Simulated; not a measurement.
# Zr2TiC3: a closer look at a trial structure, part 3 of 3

This session takes a relaxed cell of Zr2TiC3 and sets out to see whether it has a gap, which orbitals make up the states near it and how charge is shared, tighten the relaxation, compute its phonons and get its elastic tensor.

DFT PBE, scalar-relativistic, plane waves, PAW. The steps go on from the part before.

### Step 6. Linear response at Γ

input.yaml reads:

```yaml
crystal:
  lattice:
    - [-1.6310233668, 1.6310233668, 6.8763717089]
    - [1.6310233668, -1.6310233668, 6.8763717089]
    - [1.6310233668, 1.6310233668, -6.8763717089]
  atoms:
    - { symbol: Zr, position: [0.8364915517, 0.8364915517, 0.0] }
    - { symbol: Zr, position: [0.1635084483, 0.1635084483, 0.0] }
    - { symbol: Ti, position: [0.5, 0.5, 0.0] }
    - { symbol: C, position: [0.6613163407, 0.6613163407, 0.0] }
    - { symbol: C, position: [0.3386836593, 0.3386836593, 0.0] }
    - { symbol: C, position: [0.0, 0.0, 0.0] }
basis:
  ecutwfc: 420
kpoints:
  mp_grid: { grid: [16, 16, 16] }
hamiltonian:
  xc: pbe
scf:
  occupations: { method: fermi_dirac, width: 0.15 }
output:
  eigenvalues: true
phonons:
  method: dfpt
  eigenvectors: true
```

The run is started by

```sh
dft run input.yaml --threads 1 --pin off --max-ram 2560MiB --backend cpu --events-out ev --progress --plain --runs-dir out
```

Log:

```text
Warning: RAYON_NUM_THREADS=1 ignored (pool sized by the plan → 1); use --threads N
band count auto-derived: 31 (N_el = 48.0; filled up to band 24; 30 by the electrons, moments and atoms)
zone centre: on kpoints.mp_grid the ground state, and the responses unless they are solved on pairs of k-points, stand on 621 of the mesh's 4096 k-points, reduced under 4 symmetry operations, with k and −k counted as one. Each operation leaves every solved displacement unchanged or reverses it
Engine: dft, x86_64-unknown-linux-gnu
Pseudopotentials: kind: paw
Pseudopotential: Zr, paw, valence charge 12, recommended cutoff 420 eV (normal), Zr.paw
Pseudopotential: Ti, paw, valence charge 12, recommended cutoff 420 eV (normal), Ti.paw
Pseudopotential: C, paw, valence charge 4, recommended cutoff 420 eV (normal), C.paw
Functional definition: PBE
  parameter kappa = 0.804
  parameter beta = 0.06672455060314922
  exchange = pbe_x(kappa = kappa, mu = beta*pi^2/3)
  correlation = pbe_c(beta = beta)
Crystal: 6 atoms, lattice volume = 73.171 Å³
Basis set: ecut = 420 eV, 1475 PW (Γ), exchange–correlation on 100×100×100 points (8 copies of the dense FFT grid, shifted against one another)
Bands: 31, of which v1, the nominal top of the filled ones, is band 24 counted from 1 (23 counted from 0)
Symmetry: 16 space group operations
k-points: 621 of 4096 (irreducible under 4 space group operations, time reversal used)
Non-local potential: Zr, projectors of the file, l = 0: 3, l = 1: 2, l = 2: 2, l = 3: 2
Non-local potential: Ti, projectors of the file, l = 0: 3, l = 1: 2, l = 2: 3, l = 3: 1
Non-local potential: C, projectors of the file, l = 0: 2, l = 1: 2, l = 2: 1
PAW form: soft (Blöchl's): semilocal exchange-correlation on the pseudo side does not see the compensation charge
PAW one-centre angular grid: Zr, 590 points (default); XC on 64 Gauss nodes
PAW one-centre angular grid: Ti, 590 points (default); XC on 64 Gauss nodes
PAW one-centre angular grid: C, 110 points (default); XC on 64 Gauss nodes
Initial density: superposition of atomic densities (neutral atoms: chi_scale 0, normalization atom), corrected by the library's trained network
Initial wavefunctions: pseudopotential atomic-orbital guess
Functional: x = pbe(κ = 0.804, μ = 0.2195149727645171), c = pbe(β = 0.06672455060314922)
SCF iter   1: F=—  HF=-11624.886598 eV  |F-HF|=—  |Δ(HF+E_count)|=         —  Δρ=5.46e-3  dr2=7.93e-2  ethr=1.77e-3  ⟨swp⟩=4.3  Hψ=73628  notcnv=0
preconditioner: auto → Kerker (q_TF=auto, 2.543 Å⁻¹)  [metal: Δε(μ)=0.006 eV  Ē_g=6.916 eV  σ=0.150 eV  W_gap=0.01  n_scr=20 (ndim 8)  ℏωp=21.3 eV  f_vac=0.000  D(μ)=0.99/eV (n_scr^D=2)]
SCF iter   2: F=—  HF=-11624.880827 eV  |F-HF|=—  |Δ(HF+E_count)|=   5.77e-3  Δρ=2.94e-3  dr2=2.91e-2  ethr=1.65e-4  ⟨swp⟩=1.0  Hψ=24221  notcnv=0
SCF iter   3: F=—  HF=-11624.877613 eV  |F-HF|=—  |Δ(HF+E_count)|=   3.21e-3  Δρ=4.64e-4  dr2=9.92e-4  ethr=6.07e-5  ⟨swp⟩=1.3  Hψ=19874  notcnv=0
SCF iter   4: F=—  HF=-11624.877464 eV  |F-HF|=—  |Δ(HF+E_count)|=   1.49e-4  Δρ=1.65e-4  dr2=3.58e-5  ethr=2.07e-6  ⟨swp⟩=1.7  Hψ=20870  notcnv=0
SCF iter   5: F=—  HF=-11624.877455 eV  |F-HF|=—  |Δ(HF+E_count)|=   8.64e-6  Δρ=3.97e-5  dr2=1.62e-6  ethr=7.47e-8  ⟨swp⟩=2.0  Hψ=24877  notcnv=0
SCF iter   6: F=—  HF=-11624.877504 eV  |F-HF|=—  |Δ(HF+E_count)|=   4.84e-5  Δρ=1.02e-5  dr2=9.97e-8  ethr=3.39e-9  ⟨swp⟩=2.0  Hψ=26423  notcnv=0
SCF iter   7: F=—  HF=-11624.877504 eV  |F-HF|=—  |Δ(HF+E_count)|=   5.76e-9  Δρ=2.27e-6  dr2=3.67e-9  ethr=2.08e-10  ⟨swp⟩=2.3  Hψ=31472  notcnv=0
SCF iter   8: F=—  HF=-11624.877504 eV  |F-HF|=—  |Δ(HF+E_count)|=  3.13e-10  Δρ=3.63e-7  dr2=9.58e-11  ethr=7.65e-12  ⟨swp⟩=2.4  Hψ=27204  notcnv=0
SCF iter   9: F=-11624.877504 eV  HF=-11624.877504 eV  |F-HF|=0.00e0  |Δ(HF+E_count)|=  7.28e-12  Δρ=9.92e-8  dr2=7.81e-12  ethr=1.00e-12  ⟨swp⟩=5.5  Hψ=77057  notcnv=0
the search or the solves at the SCF's close seem to have found levels that the self-consistency loop had missed (the run counts 3). By its estimate they hold under 1e-12 electrons; where the run keeps them, the occupations were computed again with them
SCF 1 converged in 9 iterations: F = -11624.877504 eV  dr2 = 7.81e-12
DFPT response loops at Γ: preconditioner auto → Kerker (q_TF=auto, 2.543 Å⁻¹) (partly filled bands, converged f_vac=0.000); β = 1.00, the filter's whole step (`scf.mixing.beta` (0.50) is not read by the response loops under this deck's `scf.mixing.preconditioner`; to damp them name `kerker` or `kerker_dos`, under which they read `scf.mixing.beta`, and type it under 1.00, their step now; both keys bind the ground state too); Broyden in place of MSR1
the response loops of the zone centre start from zero, take more passes and end by a threshold: the memory limit or budget leaves too little room for the subspace of the ground state's own states beside the solves, or none could be made (phonons.method)
```

It took 13 min on 1 thread of Intel Xeon 6975P-C (Granite Rapids), shared host.

It was stopped at the time limit.

### Step 7. Elastic constants, atoms relaxed

Changes to input.yaml since step 6:

```diff
@@ -21,5 +21,8 @@
 output:
+  forces: true
+  stress: true
   eigenvalues: true
-phonons:
-  method: dfpt
-  eigenvectors: true
+elastic:
+  mode: relaxed_ion
+  amplitude: 0.005
+  stencil: two_point
```

The run is started by

```sh
dft run input.yaml --threads 1 --pin off --max-ram 2560MiB --backend cpu --events-out ev --progress --plain --runs-dir out
```

Log:

```text
Warning: RAYON_NUM_THREADS=1 ignored (pool sized by the plan → 1); use --threads N
band count auto-derived: 34 (N_el = 48.0; filled up to band 24; 30 by the electrons, moments and atoms)
Engine: dft, x86_64-unknown-linux-gnu
Pseudopotentials: kind: paw
Pseudopotential: Zr, paw, valence charge 12, recommended cutoff 420 eV (normal), Zr.paw
Pseudopotential: Ti, paw, valence charge 12, recommended cutoff 420 eV (normal), Ti.paw
Pseudopotential: C, paw, valence charge 4, recommended cutoff 420 eV (normal), C.paw
Functional definition: PBE
  parameter kappa = 0.804
  parameter beta = 0.06672455060314922
  exchange = pbe_x(kappa = kappa, mu = beta*pi^2/3)
  correlation = pbe_c(beta = beta)
Crystal: 6 atoms, lattice volume = 73.171 Å³
Basis set: ecut = 420 eV, 1475 PW (Γ), exchange–correlation on 100×100×100 points (8 copies of the dense FFT grid, shifted against one another)
Bands: 34, of which v1, the nominal top of the filled ones, is band 24 counted from 1 (23 counted from 0)
Symmetry: 16 space group operations
Space group: I4/mmm (ITA 139), of the structure as read, at distance tolerance 4.2e-5 Å
k-points: 349 of 4096
Non-local potential: Zr, projectors of the file, l = 0: 3, l = 1: 2, l = 2: 2, l = 3: 2
Non-local potential: Ti, projectors of the file, l = 0: 3, l = 1: 2, l = 2: 3, l = 3: 1
Non-local potential: C, projectors of the file, l = 0: 2, l = 1: 2, l = 2: 1
PAW form: soft (Blöchl's): semilocal exchange-correlation on the pseudo side does not see the compensation charge
PAW one-centre angular grid: Zr, 590 points (default); XC on 64 Gauss nodes
PAW one-centre angular grid: Ti, 590 points (default); XC on 64 Gauss nodes
PAW one-centre angular grid: C, 110 points (default); XC on 64 Gauss nodes
Initial density: superposition of atomic densities (neutral atoms: chi_scale 0, normalization atom), corrected by the library's trained network
Initial wavefunctions: pseudopotential atomic-orbital guess
Functional: x = pbe(κ = 0.804, μ = 0.2195149727645171), c = pbe(β = 0.06672455060314922)
SCF iter   1: F=—  HF=-11624.886585 eV  |F-HF|=—  |Δ(HF+E_count)|=         —  Δρ=5.47e-3  dr2=7.95e-2  ethr=1.77e-3  ⟨swp⟩=4.9  Hψ=45193  notcnv=0
preconditioner: auto → Kerker (q_TF=auto, 2.543 Å⁻¹)  [metal: Δε(μ)=0.007 eV  Ē_g=7.606 eV  σ=0.150 eV  W_gap=0.01  n_scr=20 (ndim 8)  ℏωp=21.3 eV  f_vac=0.000  D(μ)=0.99/eV (n_scr^D=2)]
SCF iter   2: F=—  HF=-11624.881071 eV  |F-HF|=—  |Δ(HF+E_count)|=   5.51e-3  Δρ=3.11e-3  dr2=3.16e-2  ethr=1.66e-4  ⟨swp⟩=1.0  Hψ=14658  notcnv=0
SCF iter   3: F=—  HF=-11624.877604 eV  |F-HF|=—  |Δ(HF+E_count)|=   3.47e-3  Δρ=4.67e-4  dr2=8.94e-4  ethr=6.59e-5  ⟨swp⟩=1.1  Hψ=11853  notcnv=0
SCF iter   4: F=—  HF=-11624.877464 eV  |F-HF|=—  |Δ(HF+E_count)|=   1.40e-4  Δρ=1.58e-4  dr2=3.22e-5  ethr=1.86e-6  ⟨swp⟩=1.6  Hψ=12243  notcnv=0
SCF iter   5: F=—  HF=-11624.877457 eV  |F-HF|=—  |Δ(HF+E_count)|=   7.10e-6  Δρ=3.65e-5  dr2=1.39e-6  ethr=6.72e-8  ⟨swp⟩=2.2  Hψ=15610  notcnv=0
SCF iter   6: F=—  HF=-11624.877504 eV  |F-HF|=—  |Δ(HF+E_count)|=   4.69e-5  Δρ=9.58e-6  dr2=7.53e-8  ethr=2.90e-9  ⟨swp⟩=2.0  Hψ=16139  notcnv=0
SCF iter   7: F=—  HF=-11624.877504 eV  |F-HF|=—  |Δ(HF+E_count)|=   7.84e-9  Δρ=1.82e-6  dr2=2.15e-9  ethr=1.57e-10  ⟨swp⟩=2.3  Hψ=18246  notcnv=0
SCF iter   8: F=—  HF=-11624.877504 eV  |F-HF|=—  |Δ(HF+E_count)|=  1.84e-10  Δρ=3.07e-7  dr2=7.50e-11  ethr=4.48e-12  ⟨swp⟩=2.1  Hψ=16214  notcnv=0
SCF iter   9: F=—  HF=-11624.877504 eV  |F-HF|=—  |Δ(HF+E_count)|=  3.64e-12  Δρ=8.27e-8  dr2=5.84e-12  ethr=1.56e-13 (applied; sched 1.00e-12)  ⟨swp⟩=2.0  Hψ=15976  notcnv=0  defer=15
SCF iter  10: F=—  HF=-11624.877504 eV  |F-HF|=—  |Δ(HF+E_count)|=  1.82e-12  Δρ=1.65e-8  dr2=2.63e-13  ethr=1.22e-14 (applied; sched 1.00e-12)  ⟨swp⟩=2.5  Hψ=16211  notcnv=0  defer=46
SCF iter  11: F=-11624.877504 eV  HF=-11624.877504 eV  |F-HF|=0.00e0  |Δ(HF+E_count)|=  1.82e-12  Δρ=3.59e-9  dr2=9.29e-15  ethr=1.00e-12  ⟨swp⟩=4.7  Hψ=33726  notcnv=0
the search or the solves at the SCF's close seem to have found levels that the self-consistency loop had missed (the run counts 1). By its estimate they hold under 1e-12 electrons; where the run keeps them, the occupations were computed again with them
SCF 1 converged in 11 iterations: F = -11624.877504 eV  dr2 = 9.29e-15
relax step   1: F+E_penalty+E_count = -11624.87750377 eV  Δ(F+E_penalty+E_count) = +0.000e0 eV  max|allowed force component| = 2.938e-4 eV/Å  Δτ_max = 0.0000 Å  (11 SCF iters, accepted)
Initial density: handed on by an earlier stage of this run
Initial wavefunctions: pseudopotential atomic-orbital guess (no wavefunctions were taken with the density)
iter 1 solved again at ethr=1.06e-7 eV; its pass at ethr=3.10e-3 eV (dr2=5.08e-5 eV) is discarded
SCF iter   1: F=—  HF=-11624.877459 eV  |F-HF|=—  |Δ(HF+E_count)|=         —  Δρ=7.59e-5  dr2=2.06e-5  ethr=1.06e-7  ⟨swp⟩=3.0  Hψ=70903  notcnv=0
preconditioner: auto → Kerker (q_TF=auto, 2.543 Å⁻¹)  [metal: Δε(μ)=0.007 eV  Ē_g=7.631 eV  σ=0.150 eV  W_gap=0.01  n_scr=20 (ndim 8)  ℏωp=21.3 eV  f_vac=0.000  D(μ)=0.98/eV (n_scr^D=2)]
SCF iter   2: F=—  HF=-11624.877457 eV  |F-HF|=—  |Δ(HF+E_count)|=   1.95e-6  Δρ=3.99e-5  dr2=8.06e-6  ethr=4.28e-8  ⟨swp⟩=1.0  Hψ=11866  notcnv=0
SCF iter   3: F=—  HF=-11624.877455 eV  |F-HF|=—  |Δ(HF+E_count)|=   1.60e-6  Δρ=9.26e-6  dr2=4.03e-7  ethr=1.68e-8  ⟨swp⟩=1.8  Hψ=15446  notcnv=0
SCF iter   4: F=—  HF=-11624.877504 eV  |F-HF|=—  |Δ(HF+E_count)|=   4.84e-5  Δρ=2.73e-6  dr2=5.45e-9  ethr=8.40e-10  ⟨swp⟩=2.0  Hψ=13879  notcnv=0
SCF iter   5: F=—  HF=-11624.877504 eV  |F-HF|=—  |Δ(HF+E_count)|=  9.97e-10  Δρ=6.18e-7  dr2=3.03e-10  ethr=1.14e-11  ⟨swp⟩=2.4  Hψ=18584  notcnv=0
SCF iter   6: F=—  HF=-11624.877504 eV  |F-HF|=—  |Δ(HF+E_count)|=  7.28e-12  Δρ=1.28e-7  dr2=8.25e-12  ethr=6.32e-13 (applied; sched 1.00e-12)  ⟨swp⟩=2.4  Hψ=18307  notcnv=0
SCF iter   7: F=—  HF=-11624.877504 eV  |F-HF|=—  |Δ(HF+E_count)|=  3.64e-12  Δρ=1.94e-8  dr2=1.70e-13  ethr=1.72e-14 (applied; sched 1.00e-12)  ⟨swp⟩=2.2  Hψ=18919  notcnv=0
SCF iter   8: F=-11624.877504 eV  HF=-11624.877504 eV  |F-HF|=3.64e-12  |Δ(HF+E_count)|=  3.64e-12  Δρ=4.35e-9  dr2=9.81e-15  ethr=1.00e-12  ⟨swp⟩=3.6  Hψ=30907  notcnv=0
SCF 2 converged in 8 iterations: F = -11624.877504 eV  dr2 = 9.81e-15
relax step   2: F+E_penalty+E_count = -11624.87750377 eV  Δ(F+E_penalty+E_count) = -1.117e-9 eV  max|allowed force component| = 2.320e-4 eV/Å  Δτ_max = 0.0000 Å  (8 SCF iters, accepted)
Initial wavefunctions: those handed on with the density
iter 1 solved again at ethr=1.72e-11 eV; its pass at ethr=3.10e-3 eV (dr2=8.26e-9 eV) is discarded
SCF iter   1: F=—  HF=-11624.877505 eV  |F-HF|=—  |Δ(HF+E_count)|=         —  Δρ=2.69e-6  dr2=7.51e-9  ethr=1.72e-11  ⟨swp⟩=2.1  Hψ=51878  notcnv=0
SCF iter   2: F=—  HF=-11624.877504 eV  |F-HF|=—  |Δ(HF+E_count)|=   1.09e-6  Δρ=1.23e-6  dr2=3.84e-9  ethr=1.57e-11  ⟨swp⟩=2.1  Hψ=20563  notcnv=0
SCF iter   3: F=—  HF=-11624.877504 eV  |F-HF|=—  |Δ(HF+E_count)|=  1.67e-10  Δρ=5.81e-7  dr2=1.26e-9  ethr=8.00e-12  ⟨swp⟩=1.0  Hψ=11817  notcnv=0
SCF iter   4: F=—  HF=-11624.877504 eV  |F-HF|=—  |Δ(HF+E_count)|=  1.42e-10  Δρ=1.13e-7  dr2=6.98e-11  ethr=2.63e-12  ⟨swp⟩=1.1  Hψ=11847  notcnv=0
SCF iter   5: F=—  HF=-11624.877504 eV  |F-HF|=—  |Δ(HF+E_count)|=  1.46e-11  Δρ=5.09e-8  dr2=1.25e-12  ethr=1.45e-13 (applied; sched 1.00e-12)  ⟨swp⟩=1.9  Hψ=12944  notcnv=0
iter 6 did not close the SCF: its close was put off for the readings that it lacked (scf_convergence_deferred on its scf_iter line)
SCF iter   6: F=-11624.877504 eV  HF=-11624.877504 eV  |F-HF|=1.82e-12  |Δ(HF+E_count)|=  5.46e-12  Δρ=1.41e-8  dr2=8.02e-14  ethr=2.60e-15 (applied; sched 1.00e-12)  ⟨swp⟩=2.1  Hψ=15364  notcnv=0
iter 7 did not close the SCF: its close was put off for the readings that it lacked (scf_convergence_deferred on its scf_iter line)
SCF iter   7: F=-11624.877504 eV  HF=-11624.877504 eV  |F-HF|=1.82e-12  |Δ(HF+E_count)|=  3.64e-12  Δρ=4.58e-9  dr2=8.75e-15  ethr=2.08e-16 (applied; sched 1.00e-12)  ⟨swp⟩=1.1  Hψ=11874  notcnv=0
iter 8 did not close the SCF: its close was put off for the readings that it lacked (scf_convergence_deferred on its scf_iter line)
SCF iter   8: F=-11624.877504 eV  HF=-11624.877504 eV  |F-HF|=1.82e-12  |Δ(HF+E_count)|=  1.82e-12  Δρ=2.16e-9  dr2=1.98e-15  ethr=2.08e-16 (applied; sched 1.00e-12)  ⟨swp⟩=1.0  Hψ=11814  notcnv=0
iter 9 did not close the SCF: its close was put off for the readings that it lacked (scf_convergence_deferred on its scf_iter line)
SCF iter   9: F=-11624.877504 eV  HF=-11624.877504 eV  |F-HF|=5.46e-12  |Δ(HF+E_count)|=  5.46e-12  Δρ=1.12e-9  dr2=5.07e-16  ethr=2.08e-16 (applied; sched 1.00e-12)  ⟨swp⟩=1.0  Hψ=11814  notcnv=0
SCF iter  10: F=-11624.877504 eV  HF=-11624.877504 eV  |F-HF|=0.00e0  |Δ(HF+E_count)|=  5.46e-12  Δρ=1.03e-10  dr2=8.39e-18  ethr=1.00e-12  ⟨swp⟩=1.6  Hψ=25424  notcnv=0
SCF 3 converged in 10 iterations: F = -11624.877504 eV  dr2 = 8.39e-18
relax step   3: F+E_penalty+E_count = -11624.87750377 eV  Δ(F+E_penalty+E_count) = -2.812e-9 eV  max|allowed force component| = 3.632e-5 eV/Å  Δτ_max = 0.0000 Å  (10 SCF iters, accepted)
[... 37 lines left out ...]
relax step   1: F+E_penalty+E_count = -11624.87497231 eV  Δ(F+E_penalty+E_count) = +0.000e0 eV  max|allowed force component| = 5.636e-3 eV/Å  Δτ_max = 0.0000 Å  (10 SCF iters, accepted)
[... 11 lines left out ...]
relax step   2: F+E_penalty+E_count = -11624.87497428 eV  Δ(F+E_penalty+E_count) = -1.971e-6 eV  max|allowed force component| = 2.220e-3 eV/Å  Δτ_max = 0.0002 Å  (8 SCF iters, accepted)
[... 8 lines left out ...]
relax step   3: F+E_penalty+E_count = -11624.87497480 eV  Δ(F+E_penalty+E_count) = -5.196e-7 eV  max|allowed force component| = 3.559e-4 eV/Å  Δτ_max = 0.0002 Å  (7 SCF iters, accepted)
[... 9 lines left out ...]
relax step   4: F+E_penalty+E_count = -11624.87497481 eV  Δ(F+E_penalty+E_count) = -8.378e-9 eV  max|allowed force component| = 1.249e-5 eV/Å  Δτ_max = 0.0000 Å  (7 SCF iters, accepted)
[... 35 lines left out ...]
relax step   1: F+E_penalty+E_count = -11624.87501848 eV  Δ(F+E_penalty+E_count) = +0.000e0 eV  max|allowed force component| = 5.449e-3 eV/Å  Δτ_max = 0.0000 Å  (11 SCF iters, accepted)
iter 1 solved again at ethr=3.13e-9 eV; its pass at ethr=3.10e-3 eV (dr2=1.50e-6 eV) is discarded
SCF iter   1: F=—  HF=-11624.875022 eV  |F-HF|=—  |Δ(HF+E_count)|=         —  Δρ=3.55e-5  dr2=1.54e-6  ethr=3.13e-9  ⟨swp⟩=1.2  Hψ=82555  notcnv=0  defer=2
preconditioner: auto → Kerker (q_TF=auto, 2.541 Å⁻¹)  [metal: Δε(μ)=0.011 eV  Ē_g=7.603 eV  σ=0.150 eV  W_gap=0.02  n_scr=20 (ndim 8)  ℏωp=21.2 eV  f_vac=0.000  D(μ)=0.98/eV (n_scr^D=2)]
SCF iter   2: F=—  HF=-11624.875021 eV  |F-HF|=—  |Δ(HF+E_count)|=   1.30e-6  Δρ=2.02e-5  dr2=5.85e-7  ethr=3.13e-9  ⟨swp⟩=2.0  Hψ=28006  notcnv=0  defer=2
SCF iter   3: F=—  HF=-11624.875021 eV  |F-HF|=—  |Δ(HF+E_count)|=   1.50e-7  Δρ=3.49e-6  dr2=1.33e-8  ethr=1.22e-9  ⟨swp⟩=2.0  Hψ=27173  notcnv=0  defer=2
SCF iter   4: F=—  HF=-11624.875021 eV  |F-HF|=—  |Δ(HF+E_count)|=   2.02e-9  Δρ=6.17e-7  dr2=5.87e-10  ethr=2.77e-11  ⟨swp⟩=2.3  Hψ=26816  notcnv=0  defer=2
SCF iter   5: F=—  HF=-11624.875021 eV  |F-HF|=—  |Δ(HF+E_count)|=  9.09e-11  Δρ=2.65e-7  dr2=6.27e-11  ethr=1.22e-12  ⟨swp⟩=2.1  Hψ=26603  notcnv=0  defer=2
SCF iter   6: F=—  HF=-11624.875021 eV  |F-HF|=—  |Δ(HF+E_count)|=    0.00e0  Δρ=4.42e-8  dr2=2.43e-12  ethr=1.31e-13 (applied; sched 1.00e-12)  ⟨swp⟩=2.0  Hψ=26096  notcnv=0  defer=2
SCF iter   7: F=—  HF=-11624.875021 eV  |F-HF|=—  |Δ(HF+E_count)|=    0.00e0  Δρ=1.75e-8  dr2=3.36e-13  ethr=5.05e-15 (applied; sched 1.00e-12)  ⟨swp⟩=2.2  Hψ=36157  notcnv=0  defer=2
SCF iter   8: F=-11624.875021 eV  HF=-11624.875021 eV  |F-HF|=3.64e-12  |Δ(HF+E_count)|=    0.00e0  Δρ=3.67e-9  dr2=1.08e-14  ethr=1.00e-12  ⟨swp⟩=3.7  Hψ=54517  notcnv=0
SCF 11 converged in 8 iterations: F = -11624.875021 eV  dr2 = 1.08e-14
relax step   2: F+E_penalty+E_count = -11624.87502082 eV  Δ(F+E_penalty+E_count) = -2.340e-6 eV  max|allowed force component| = 8.175e-5 eV/Å  Δτ_max = 0.0004 Å  (8 SCF iters, accepted)
SCF iter   1: F=—  HF=-11624.875022 eV  |F-HF|=—  |Δ(HF+E_count)|=         —  Δρ=2.07e-6  dr2=2.14e-9  ethr=7.11e-12  ⟨swp⟩=8.6  Hψ=96382  notcnv=0  defer=2
SCF iter   2: F=—  HF=-11624.875021 eV  |F-HF|=—  |Δ(HF+E_count)|=   1.04e-6  Δρ=8.78e-7  dr2=2.20e-10  ethr=4.46e-12  ⟨swp⟩=3.2  Hψ=49695  notcnv=0  defer=2
SCF iter   3: F=—  HF=-11624.875021 eV  |F-HF|=—  |Δ(HF+E_count)|=  8.00e-11  Δρ=5.79e-7  dr2=1.01e-10  ethr=4.58e-13 (applied; sched 1.00e-12)  ⟨swp⟩=1.0  Hψ=21038  notcnv=0  defer=2
SCF iter   4: F=—  HF=-11624.875021 eV  |F-HF|=—  |Δ(HF+E_count)|=  6.18e-11  Δρ=4.22e-8  dr2=1.02e-12  ethr=2.10e-13 (applied; sched 1.00e-12)  ⟨swp⟩=2.0  Hψ=28453  notcnv=0  defer=2
SCF iter   5: F=—  HF=-11624.875021 eV  |F-HF|=—  |Δ(HF+E_count)|=  3.64e-12  Δρ=3.37e-8  dr2=2.69e-13  ethr=2.13e-15 (applied; sched 1.00e-12)  ⟨swp⟩=2.5  Hψ=33025  notcnv=0  defer=2
iter 6 did not close the SCF: its close was put off for the readings that it lacked (scf_convergence_deferred on its scf_iter line)
SCF iter   6: F=-11624.875021 eV  HF=-11624.875021 eV  |F-HF|=0.00e0  |Δ(HF+E_count)|=    0.00e0  Δρ=1.17e-8  dr2=3.94e-14  ethr=5.61e-16 (applied; sched 1.00e-12)  ⟨swp⟩=2.1  Hψ=31472  notcnv=0  defer=65
Step cancelled. What follows is not a result of the run: it is the report of the last solve that finished, which converged after 8 SCF iterations.
Free energy (F): -11624.875021 eV
Harris-Foulkes:  -11624.875021 eV  (|F-HF|=3.64e-12)
Internal energy: -11624.798990 eV  (E = F + TS)
E sigma→0 (E₀):  -11624.837005 eV
Entropy (-TS):   -0.076031 eV (-12.672 meV/atom)
Fermi energy:    14.501882 eV
--- Per-component energies (eV) ---
  E_band       = -222.846076
  E_kinetic    = 1205.036896
  E_local      = -2028.482668  (includes V_loc(G=0)·N_el)
  E_nonlocal   = 241.033893
  E_hartree    = 696.791626
  E_xc         = -569.497711
  E_vxc        = -688.576258  (∫ρ·V_xc dr)
  E_paw        = -7248.869295  (= ΣΔE_a)
  E_vpaw       = -345.441373  (= ΣTr[D̂ρ^β])
  E_aug_tail   = 0.000182  (compensation charges beyond the density's cutoff)
  E_ewald      = -3920.811913
  E_smearing   = -0.076031  (= −TS)
  E_closure    = 0.000000  (closes the sum)
  Σ components = -11624.875021   (vs F -11624.875021, Δ=0.00e0)
--- Forces (eV/Å), atoms counted from 1 ---
  atom   1  Zr     0.00000000     0.00000000    -0.00003816
  atom   2  Zr     0.00000000     0.00000000     0.00003816
  atom   3  Ti     0.00000000     0.00000000     0.00000000
  atom   4  C      0.00000000     0.00000000    -0.00008175
  atom   5  C      0.00000000     0.00000000     0.00008175
  atom   6  C      0.00000000     0.00000000    -0.00000000
  max |Σ_I F_I| component: 1.36e-20 eV/Å
End of that report.
Error: SIGTERM received: cancelled by the caller after 6 completed SCF iterations
```

Run time: 7.8 min. Hardware: 1 thread of Intel Xeon 6975P-C (Granite Rapids), shared host.

Time ran out before the run ended; nothing from it is used below.

### Step 8. Summary of results

This closing draws on all 3 parts.

| quantity | value |
| --- | --- |
| gap | none (metal) |
| states at the Fermi level | 0.62 per eV per cell |
| Bader charges | Zr +1.89, Ti +1.70, C -1.85 to -1.78 e |

In words: It comes out metallic. Of the projected weight within 0.25 eV of the Fermi level, the largest part is C 2p (60 %) and Zr 4d (22 %). Bader charges reach 1.9 e, so charge transfer in this metal is strong.
